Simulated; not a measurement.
# SbS: the cost of one run

Computed with an electronic-structure code (DFT PBE+D3(BJ), scalar-relativistic, plane waves, PAW, unless a step's input says otherwise).

### 1 Starting point

The structure is triclinic, space group P-1 (No. 2). Conventional cell: a = 3.869 Å, b = 5.008 Å, c = 10.362 Å, α = 83.91°, β = 87.94°, γ = 89.42°. Sb (site symmetry 1) has 3 S at 2.42 to 2.89 Å as nearest neighbours. Around S (site symmetry 1) lie 3 Sb at 2.42 to 2.89 Å.

Coordinates:

```cif
data_structure
_symmetry_space_group_name_H-M 'P 1'
_symmetry_Int_Tables_number 1
_cell_length_a 3.8694
_cell_length_b 5.0079
_cell_length_c 10.3625
_cell_angle_alpha 83.907
_cell_angle_beta 87.939
_cell_angle_gamma 89.419
_cell_volume 199.53
loop_
_atom_site_label
_atom_site_type_symbol
_atom_site_fract_x
_atom_site_fract_y
_atom_site_fract_z
_atom_site_occupancy
Sb1 Sb 0.26907 0.80763 0.42131 1
Sb2 Sb 0.73093 0.19237 0.57869 1
S1 S 0.76149 0.42451 0.36166 1
S2 S 0.23851 0.57549 0.63834 1
```

Source of the structure: the Materials Project (structure only).

(A quick probe on a coarse mesh, which set the mesh and smearing, is not shown.)

### 3 The relaxation

Contents of input.yaml:

```yaml
crystal:
  lattice:
    - [3.86944, 0.0, 0.0]
    - [0.05082, 5.007633, 0.0]
    - [0.372685, 1.096106, 10.297575]
  atoms:
    - { symbol: Sb, position: [0.269068, 0.807634, 0.421306] }
    - { symbol: Sb, position: [0.730932, 0.192366, 0.578694] }
    - { symbol: S, position: [0.76149, 0.424509, 0.361656] }
    - { symbol: S, position: [0.23851, 0.575491, 0.638344] }
basis:
  ecutwfc: 420
kpoints:
  mp_grid: { grid: [12, 8, 4] }
hamiltonian:
  xc: pbe
  dispersion: d3bj
scf:
  occupations: { method: gaussian, width: 0.1 }
output:
  forces: true
  stress: true
  eigenvalues: true
  write_density: true
  write_potential: true
  elf: true
  volumetric_format: npy
relax:
  adjacent_minimum: "off"
  f_tol: 0.005
  max_steps: 80
  cell: { stress_tol: 0.05 }
```

Run with:

```console
$ dft run input.yaml --threads 4 --pin off --max-ram 2560MiB --backend cpu --events-out ev --progress --plain --runs-dir out
```

Q: Estimate wall time and peak memory on 4 threads of Intel Xeon at 2.30GHz, shared host.

About 8 min, with a peak of 1.1 GiB.
